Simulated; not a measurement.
Which YAML input does this script hand to the engine? (the DFT code, driven from Python)

The script, `c2h6f2osi.py`:
```python
"""Single point of C2H6F2OSi."""

import json
import sys

import dft as az
from ase import Atoms
import numpy as np

atoms = Atoms(["C", "C", "O", "F", "Si", "F", "H", "H", "H", "H", "H", "H"], positions=[
    (0.1104, -0.751, 1.245),
    (0.4408, -0.0934, -0.1109),
    (1.5517, 0.7448, 0.1002),
    (1.0101, -1.0904, -0.893),
    (-1.0146, 0.674, -1.0636),
    (-1.735, 1.7878, -0.1097),
    (0.9578, -1.1937, 1.6914),
    (-0.6808, -1.4487, 1.1162),
    (-0.2797, 0.0736, 1.9823),
    (2.3179, 0.2411, -0.2624),
    (-2.0403, -0.354, -1.3723),
    (-0.5613, 1.3547, -2.2893),
])
c2h6f2osi = az.Crystal.molecule_from_ase(atoms)

job = (
    c2h6f2osi.calculation()
    .basis(gaussian="def2-SVP")
    .functional("r2SCAN")
    .forces()
)
try:
    data = job.run().report
except az.DftError as error:
    sys.exit(f"{type(error).__name__}: {error}")

print("reference energy %16.6f eV" % data["reference_energy_ev"])
print("total energy     %16.6f eV" % data["free_energy_ev"])
print("occupied (up, down):", data["n_occupied"], " virtual:", data["n_virtual"], " frozen:", data["n_frozen"])

symbols = [site.symbol for site in c2h6f2osi.cartesian_sites]
print("forces (eV/A)")
for symbol, f in zip(symbols, data["forces_ev_ang"]):
    print(f"  {symbol:2s} {f[0]:9.4f} {f[1]:9.4f} {f[2]:9.4f}")

charges = data["charge_distribution"]
dipole = np.array(charges["dipole_moment_e_ang"]) * 4.803205
print("dipole (D): {:.3f} {:.3f} {:.3f}, length {:.3f}".format(*dipole, np.linalg.norm(dipole)))
print("atom  Mulliken   Lowdin")
for symbol, m, l in zip(symbols, charges["mulliken_charges_e"], charges["lowdin_charges_e"]):
    print(f"{symbol:4s} {m:9.3f} {l:8.3f}")
with open("c2h6f2osi.json", "w") as handle:
    json.dump({k: data[k] for k in ("free_energy_ev", "reference_energy_ev", "n_occupied", "n_virtual")}, handle, indent=1)
```

`python c2h6f2osi.py` gives:
```text
reference energy    -17515.897972 eV
total energy        -17515.897972 eV
occupied (up, down): [29, 29]  virtual: [89, 89]  frozen: 0
forces (eV/A)
  C    -1.8679    3.3795    0.1395
  C     1.8803   -0.6454    1.9497
  O     0.2103    0.8318   -0.3638
  F    -0.6572   -1.1419   -1.1059
  Si   -0.3573    0.4278    0.0675
  F     0.1559   -0.1485   -0.0186
  H     1.4708   -0.7057    0.4065
  H    -1.0019   -1.1022   -0.0169
  H     0.6411   -1.2921   -1.2608
  H    -0.7190    0.5076    0.3485
  H     0.0541   -0.1508    0.0308
  H     0.1907    0.0399   -0.1767
dipole (D): 0.491 -1.427 -0.284, length 1.535
atom  Mulliken   Lowdin
C       -0.004   -0.016
C        0.061   -0.246
O       -0.334    0.087
F       -0.272    0.041
Si       0.771    0.322
F       -0.354   -0.041
H        0.031   -0.009
H        0.034   -0.005
H        0.069    0.044
H        0.197   -0.003
H       -0.106   -0.089
H       -0.095   -0.085
```

`input.yaml`:
```yaml
crystal:
  periodic: [false, false, false]
  atoms:
    - { symbol: C, position_ang: [0.1104, -0.751, 1.245] }
    - { symbol: C, position_ang: [0.4408, -0.0934, -0.1109] }
    - { symbol: O, position_ang: [1.5517, 0.7448, 0.1002] }
    - { symbol: F, position_ang: [1.0101, -1.0904, -0.893] }
    - { symbol: Si, position_ang: [-1.0146, 0.674, -1.0636] }
    - { symbol: F, position_ang: [-1.735, 1.7878, -0.1097] }
    - { symbol: H, position_ang: [0.9578, -1.1937, 1.6914] }
    - { symbol: H, position_ang: [-0.6808, -1.4487, 1.1162] }
    - { symbol: H, position_ang: [-0.2797, 0.0736, 1.9823] }
    - { symbol: H, position_ang: [2.3179, 0.2411, -0.2624] }
    - { symbol: H, position_ang: [-2.0403, -0.354, -1.3723] }
    - { symbol: H, position_ang: [-0.5613, 1.3547, -2.2893] }
basis:
  gaussian: { orbitals: def2-SVP }
hamiltonian:
  xc: r2scan
output:
  forces: true
```

On the command line:
```console
$ dft run input.yaml --threads 1 --pin off --max-ram 4096MiB --backend cpu --events-out ev --progress --plain --runs-dir out
Engine: dft, aarch64-unknown-linux-gnu
Functional definition: r2SCAN
  parameter k0 = 0.174
  parameter k1 = 0.065
  parameter a1 = 4.9479
  exchange = r2scan_x(k0 = k0, k1 = k1, a1 = a1)
  correlation = r2scan_c
1299 factors; their error is unknown
mean field evaluation 1: about -17508.6297 eV, gradient 6.2e1 eV
mean field evaluation 2: about -17499.5901 eV, gradient 9.2e1 eV
mean field evaluation 4: about -17515.9398 eV, gradient 4.4e0 eV
mean field evaluation 8: about -17515.8978 eV, gradient 2.6e-1 eV
mean field evaluation 16: about -17515.8980 eV, gradient 2.8e-5 eV
mean field -17515.89796170 eV, -643.6973773905 hartree, gradient 2.8e-5 eV, S^2 0.000000; 0 other end points of the search recorded, 0 dependent functions left out
the calculation of the forces begins
reference -17515.89797160 eV, -643.6973777541 hartree; 29, 29 occupied and 89, 89 virtual orbitals, 1299 factors
Total energy: -17515.89797160 eV, -643.6973777541 hartree
Atom 0 at     0.110400    -0.751000     1.245000 Å, force    -1.867938     3.379520     0.139533 eV/Å
Atom 1 at     0.440800    -0.093400    -0.110900 Å, force     1.880342    -0.645364     1.949707 eV/Å
Atom 2 at     1.551700     0.744800     0.100200 Å, force     0.210280     0.831786    -0.363791 eV/Å
Atom 3 at     1.010100    -1.090400    -0.893000 Å, force    -0.657187    -1.141889    -1.105851 eV/Å
Atom 4 at    -1.014600     0.674000    -1.063600 Å, force    -0.357305     0.427848     0.067546 eV/Å
Atom 5 at    -1.735000     1.787800    -0.109700 Å, force     0.155910    -0.148541    -0.018618 eV/Å
Atom 6 at     0.957800    -1.193700     1.691400 Å, force     1.470804    -0.705725     0.406497 eV/Å
Atom 7 at    -0.680800    -1.448700     1.116200 Å, force    -1.001881    -1.102231    -0.016890 eV/Å
Atom 8 at    -0.279700     0.073600     1.982300 Å, force     0.641088    -1.292091    -1.260783 eV/Å
Atom 9 at     2.317900     0.241100    -0.262400 Å, force    -0.718953     0.507565     0.348529 eV/Å
Atom 10 at    -2.040300    -0.354000    -1.372300 Å, force     0.054093    -0.150827     0.030812 eV/Å
Atom 11 at    -0.561300     1.354700    -2.289300 Å, force     0.190748     0.039950    -0.176693 eV/Å
Dipole moment:     0.102147    -0.297074    -0.059163 e Å
```

Reading the output:
- Total energies depend on the basis set; only differences at equal settings carry meaning.
- The geometry is a force-field or estimated start, not a minimum of this method, and the basis set is short of its limit.
- The Löwdin charges here are taken after orthogonalising the functions within each atom; they differ from plain Löwdin charges, and their signs can be unphysical.
- The whole script took 8.2 s on 1 thread of Arm Neoverse V2, with other jobs on the host, peak memory 0.25 GiB.

(A comment or docstring line of the script was reworded after the run, the code is as it ran; lines on the test bed's own set-up are left out of the output.)
